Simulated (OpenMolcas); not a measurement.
# GeH4O2 (SMILES [OH][GeH2][OH]): a chain of runs, part 2 of 3

OpenMolcas 26.06. The steps go on from the part before.

**5. The energy along one coordinate at SC-NEVPT2(2,2)/ANO-RCC-VDZP (DKH2, RICD fitting, pt2 variant SC-NEVPT2) (run 4)**

Contents of step4.inp:

```
>>> COPY $CurrDir/step2.RasOrb $Project.RasOrb
>>> ForEach K in (1, 2, 3, 4, 5, 6, 7, 8, 9)

&GATEWAY
  Coord = $CurrDir/point$K.xyz
  Basis = ANO-RCC-VDZP
  Group = NoSym
  RICD

&SEWARD

&RASSCF
  FileOrb = $Project.RasOrb
  Spin = 1
  Nactel = 2 0 0
  Inactive = 25
  Ras2 = 2
  OrbListing = Nothing

&CASPT2
  SC-NEVPT2
  Frozen = 11
>>> EndDo
```

The run is started by

```
$ export MOLCAS_MEM=1860
$ pymolcas step4.inp > step4.log
```

The log of the run:

```text
--- Start Module: gateway ---

                                              &GATEWAY

                       available to each process: 1.9 GB of memory, 1 thread

++    Symmetry information:
      ---------------------

                    Character Table for C1

                             E
                    a        1  x, y, xy, Rz, z, xz, Ry, yz, Rx, I
--

++    Basis set information:
      ----------------------

      Basis set label: O.ANO-RCC...3S2P1D.

      Electronic valence basis set:
      ------------------
      Associated Effective Charge   8.000000 au
      Associated Actual Charge      8.000000 au
      Nuclear Model: Point charge

      Shell  nPrim  nBasis  Cartesian Spherical Contaminant
         s      14       3        X
         p       9       2        X
         d       4       1                 X

      Basis set label: GE.ANO-RCC...5S4P2D.

      Electronic valence basis set:
      ------------------
      Associated Effective Charge  32.000000 au
      Associated Actual Charge     32.000000 au
      Nuclear Model: Point charge

      Shell  nPrim  nBasis  Cartesian Spherical Contaminant
         s      20       5        X
         p      17       4        X
         d      11       2                 X

      Basis set label: O.ANO-RCC...3S2P1D.

      Electronic valence basis set:
      ------------------
      Associated Effective Charge   8.000000 au
      Associated Actual Charge      8.000000 au
      Nuclear Model: Point charge

      Shell  nPrim  nBasis  Cartesian Spherical Contaminant
         s      14       3        X
         p       9       2        X
         d       4       1                 X

      Basis set label: H.ANO-RCC...2S1P.

      Electronic valence basis set:
      ------------------
      Associated Effective Charge   1.000000 au
      Associated Actual Charge      1.000000 au
      Nuclear Model: Point charge

      Shell  nPrim  nBasis  Cartesian Spherical Contaminant
         s       8       2        X
         p       4       1        X
--

++    Molecular structure info:
      -------------------------

                    ************************************************
                    **** Cartesian Coordinates / bohr, angstrom ****
                    ************************************************

     Center  Label                x              y              z                     x              y              z
        1      O1              -2.531687      -0.636163      -0.238003             -1.339711      -0.336643      -0.125946
        2      GE2              0.044409       0.712427       0.576933              0.023500       0.377000       0.305300
        3      O3               2.546217      -1.509702       0.757024              1.347400      -0.798900       0.400600
        4      H4              -2.803052      -0.641265      -2.029842             -1.483311      -0.339343      -1.074146
        5      H5               0.686726       2.759945      -1.396697              0.363400       1.460500      -0.739100
        6      H6              -0.325978       1.631023       3.283021             -0.172500       0.863100       1.737300
        7      H7               3.071939      -2.145217      -0.857558              1.625600      -1.135200      -0.453800

                    ***************************************
                    *    InterNuclear Distances / bohr    *
                    ***************************************

               1 O1            2 GE2           3 O3            4 H4            5 H5            6 H6
    1 O1       0.000000
    2 GE2      3.019782        0.000000
    3 O3       5.247691        3.351020        0.000000
    4 H4       1.812277        4.090940        6.093889        0.000000
    5 H5       4.820198        2.915496        5.130897        4.914026        0.000000
    6 H6       4.733170        2.881652        4.949173        6.286947        4.919329        0.000000
    7 H7       5.836241        4.403389        1.813047        6.176701        5.480924        6.553642

               7 H7
    7 H7       0.000000

                    *******************************************
                    *    InterNuclear Distances / angstrom    *
                    *******************************************

               1 O1            2 GE2           3 O3            4 H4            5 H5            6 H6
    1 O1       0.000000
    2 GE2      1.598000        0.000000
    3 O3       2.776958        1.773283        0.000000
    4 H4       0.959016        2.164832        3.224747        0.000000
    5 H5       2.550739        1.542814        2.715154        2.600391        0.000000
    6 H6       2.504686        1.524904        2.618990        3.326909        2.603197        0.000000
    7 H7       3.088406        2.330173        0.959423        3.268569        2.900380        3.468038

               7 H7
    7 H7       0.000000

                    **************************************
                    *    Valence Bond Angles / degree    *
                    **************************************
                          Atom centers                 Phi
                      5 H5       2 GE2      6 H6       116.11
--

            Nuclear Potential Energy            229.63329140 au

--- Stop Module: gateway /rc=_RC_ALL_IS_WELL_ ---
--- Module gateway spent 2 seconds ---

--- Start Module: seward ---

                                              &SEWARD

                       available to each process: 1.9 GB of memory, 1 thread

[... 124 lines left out ...]
                                         RASSCF iterations: Energy and convergence statistics
[... 23 lines left out ...]
      conf/sym  11     Coeff  Weight
[... 24 lines left out ...]
      Final state energy(ies):
[... 93 lines left out ...]
      Spin density orbitals for root   1 are written to the SPDORB.1 file
[... 93 lines left out ...]
      Reference energy:       -2249.2633723050
[... 16 lines left out ...]
      Total energy:           -2249.9184310956
[... 296 lines left out ...]
      Convergence after 15 iterations
[... 16 lines left out ...]
      Natural orbitals and occupation numbers for root  1
[... 23 lines left out ...]
::    RASSCF root number  1 Total energy:  -2249.28610372
[... 102 lines left out ...]
 ###    WARNING: User changed nr of frozen orbitals.                         ###
[... 84 lines left out ...]
      Total energy:           -2249.9429815835
[... 15 lines left out ...]
      Reference weight:           0.85525
[... 302 lines left out ...]
      Note: transformation to natural orbitals
[... 12 lines left out ...]
      *                                                    Final results                                                     *
[... 20 lines left out ...]
      Von Neumann Entropy (Root   1) =  0.12367
[... 147 lines left out ...]
      Imaginary shift                            0.00
[... 40 lines left out ...]
      Reference weight:           0.85217
[... 27 lines left out ...]
::    SC-NEVPT2 Root  1     Total energy:  -2249.93413575
[... 291 lines left out ...]
      printout of CI-coefficients larger than  0.05 for root  1
[... 12 lines left out ...]
++    Final optimization conditions:
[... 46 lines left out ...]
      Dipole Moment (debye):
[... 136 lines left out ...]
 Compute H0 matrices for state    1
[... 29 lines left out ...]
  FINAL SC-NEVPT2 RESULT:
[... 221 lines left out ...]
      Nuclear repulsion energy =  190.84414893
[... 91 lines left out ...]
      energy=   -2249.200938
[... 15 lines left out ...]
      RASSCF energy for state  1                  -2249.20093811
[... 102 lines left out ...]
      Natural orbitals for root   1 are written to the RASORB.1 file
[... 92 lines left out ...]
  FINAL PC-NEVPT2 RESULT:
[... 15 lines left out ...]
      Reference energy:       -2249.2009381139
[... 288 lines left out ...]
                                         RASSCF iterations: Energy and convergence statistics
[... 23 lines left out ...]
      conf/sym  11     Coeff  Weight
[... 24 lines left out ...]
      Final state energy(ies):
[... 93 lines left out ...]
      Spin density orbitals for root   1 are written to the SPDORB.1 file
[... 93 lines left out ...]
      Reference energy:       -2249.1702224914
[... 16 lines left out ...]
      Total energy:           -2249.8026349463
[... 296 lines left out ...]
      Convergence after 16 iterations
[... 16 lines left out ...]
      Natural orbitals and occupation numbers for root  1
[... 23 lines left out ...]
::    RASSCF root number  1 Total energy:  -2249.15757743
[... 102 lines left out ...]
 ###    WARNING: User changed nr of frozen orbitals.                         ###
[... 84 lines left out ...]
      Total energy:           -2249.7810564751
[... 15 lines left out ...]
      Reference weight:           0.85933
[... 302 lines left out ...]
      Note: transformation to natural orbitals
[... 12 lines left out ...]
      *                                                    Final results                                                     *
[... 20 lines left out ...]
      Von Neumann Entropy (Root   1) =  0.99061
[... 147 lines left out ...]
      Imaginary shift                            0.00
[... 40 lines left out ...]
      Reference weight:           0.86021
[... 27 lines left out ...]
::    SC-NEVPT2 Root  1     Total energy:  -2249.77420532
[... 293 lines left out ...]
      printout of CI-coefficients larger than  0.05 for root  1
[... 12 lines left out ...]
++    Final optimization conditions:
[... 46 lines left out ...]
      Dipole Moment (debye):
[... 11 lines left out ...]
      LoProp population analysis for root number:  1
      -----------------------------------------------

++    LoProp analysis:
      ----------------

++    Static properties:
      ------------------

      LoProp Charges per center

                   O1       GE2      O3       H4       H5       H6       H7
      Nuclear      8.0000  32.0000   8.0000   1.0000   1.0000   1.0000   1.0000
      Electronic  -8.3467 -31.4087  -8.7732  -0.6537  -1.0861  -1.0613  -0.6703

      Total       -0.3467   0.5913  -0.7732   0.3463  -0.0861  -0.0613   0.3297
--

      Natural Bond Order analysis for root number:  1

++    Natural Bond Order analysis
      ---------------------------
      Based on LoProp computed density
      -------------------------------------------------------------------------------------
      Atom A       Atom B       Bond Order
      -------------------------------------------------------------------------------------
      NBO located      0.998 non-bonded electrons on atom O1
      NBO located      1.003 non-bonded electrons on atom GE2
      NBO located      0.996 non-bonded electrons on atom GE2
      NBO located      1.001 non-bonded electrons on atom GE2
      NBO located      0.998 non-bonded electrons on atom GE2
      NBO located      0.998 non-bonded electrons on atom GE2
      NBO located      0.998 non-bonded electrons on atom GE2
      NBO located      0.999 non-bonded electrons on atom GE2
      NBO located      0.999 non-bonded electrons on atom GE2
      NBO located      1.000 non-bonded electrons on atom GE2
      NBO located      1.000 non-bonded electrons on atom GE2
      NBO located      1.000 non-bonded electrons on atom GE2
      NBO located      1.000 non-bonded electrons on atom GE2
      NBO located      1.000 non-bonded electrons on atom GE2
      NBO located      1.000 non-bonded electrons on atom GE2
      NBO located      0.999 non-bonded electrons on atom O3
      The remaining   11.325 electrons are to be considered as diffuse
--

--

      Average orbitals are written to the RASORB file
      Natural orbitals for root   1 are written to the RASORB.1 file
      Spin density orbitals for root   1 are written to the SPDORB.1 file

--- Stop Module: rasscf /rc=_RC_ALL_IS_WELL_ ---
--- Module rasscf spent 1 second ---

--- Start Module: caspt2 ---

                                              &CASPT2

                       available to each process: 1.9 GB of memory, 1 thread

 ###############################################################################
 ###    WARNING: User changed nr of frozen orbitals.                         ###
 ###############################################################################

++    Wave function specifications:
      -----------------------------

      Number of closed shell electrons          28
      Number of electrons in active shells       2
      Max number of holes in RAS1 space          0
      Max number of electrons in RAS3 space      0
      Number of inactive orbitals               14
      Number of active orbitals                  2
      Number of secondary orbitals              48
      Spin quantum number                      0.0
      State symmetry                             1
      Number of CSFs                             3
      Number of CASSCF root(s) available         1
      NEVPT2 state passed to geometry opt.       1
      A file JOBMIX will be created
      This is a CASSCF or RASSCF reference function
--

++    Orbital specifications:
      -----------------------

      Symmetry species                           1
                                                 a
      Frozen orbitals                           11
      Inactive orbitals                         14
      Active orbitals                            2
      Secondary orbitals                        48
      Deleted orbitals                           0
      Number of basis functions                 75
--

++    NEVPT2 specifications:
      ----------------------

      Type of calculation                        SS-NEVPT2
      Internal contraction for energies          partially and strongly contracted
                                                 (PC-NEVPT2 and SC-NEVPT2)
      Denominator threshold for SC-NEVPT2        1.00E-09
      Fock operator                              state-specific
      0th-order Hamiltonian                      DYALL
      IPEA shift                                 0.00
      Real shift                                 0.00
      Imaginary shift                            0.00
      The input orbitals will be transformed to quasi-canonical
--

--------------------------------------------------------------------------------
 Estimated memory requirements:
  POLY3 :                   250070
  RHS:                      513344
  SIGMA :                   496960
  PRPCTL:                        0
 Available workspace:    232487458

++ NEVPT2 computation for group   1

********************************************************************************
 Multi-State initialization phase begins for group   1
--------------------------------------------------------------------------------
********************************************************************************
 Compute H0 matrices for state    1
--------------------------------------------------------------------------------
--------------------------------------------------------------------------------
 H0 matrices have been computed.

********************************************************************************
  NEVPT2 EQUATION SOLUTION
--------------------------------------------------------------------------------

  Total nr of NEVPT2 parameters:
   Before reduction:      320390
   After  reduction:      313549

 Variance of |WF0>:       3.1645640129
-----------------------------------------------------------------------------------------------------------------------------

  FINAL PC-NEVPT2 RESULT:

      Reference energy:       -2249.1533504386
      E2 (Non-variational):      -0.6191806930
      E2 (Variational):          -0.6191806930
      Total energy:           -2249.7725311316
      Residual norm:              0.0000000000
      Reference weight:           0.86040

      Contributions to the PC-NEVPT2 correlation energy
      Active & Virtual Only:         -0.0000048535
      One Inactive Excited:          -0.0648942783
      Two Inactive Excited:          -0.5542815612

  FINAL SC-NEVPT2 RESULT:

      Reference energy:       -2249.1533504386
      E2 (Non-variational):      -0.6191768720
      E2 (Variational):          -0.6191768720
      Total energy:           -2249.7725273107
      Residual norm:              0.0000000000
      Reference weight:           0.86040

      Contributions to the SC-NEVPT2 correlation energy
      Active & Virtual only:         -0.0000048804
      One Inactive Excited:          -0.0648904468
      Two Inactive Excited:          -0.5542815448

   (Skip denominator check etc. with SC-NEVPT2 wavefunction)

   (Skipping property calculation,
    use PROP keyword to activate)
--

  Total SC-NEVPT2 energies:
::    SC-NEVPT2 Root  1     Total energy:  -2249.77252731

  A NEW JOBIPH FILE NAMED 'JOBMIX' IS PREPARED.
********************************************************************************
--- Stop Module: caspt2 /rc=_RC_ALL_IS_WELL_ ---

>>> END FOREACH

.##################.
.# Happy landing! #.
.##################.

    Timing: Wall=65.89 User=58.49 System=7.18
```

Wall time 66 s (1 thread of Intel Xeon 6975P-C (Granite Rapids), shared host); peak memory 0.24 GiB.

The scan, from its lowest point:

| Ge2–O1 (Å) | energy (kJ/mol) |
| --- | --- |
| 1.598 | 64.0 |
| 1.776 | 0.0 |
| 1.953 | 22.8 |
| 2.220 | 113.5 |
| 2.575 | 248.0 |
| 3.019 | 368.1 |
| 3.551 | 424.9 |
| 4.262 | 442.7 |
| 5.327 | 447.1 |

(Continued in part 3 of 3.)
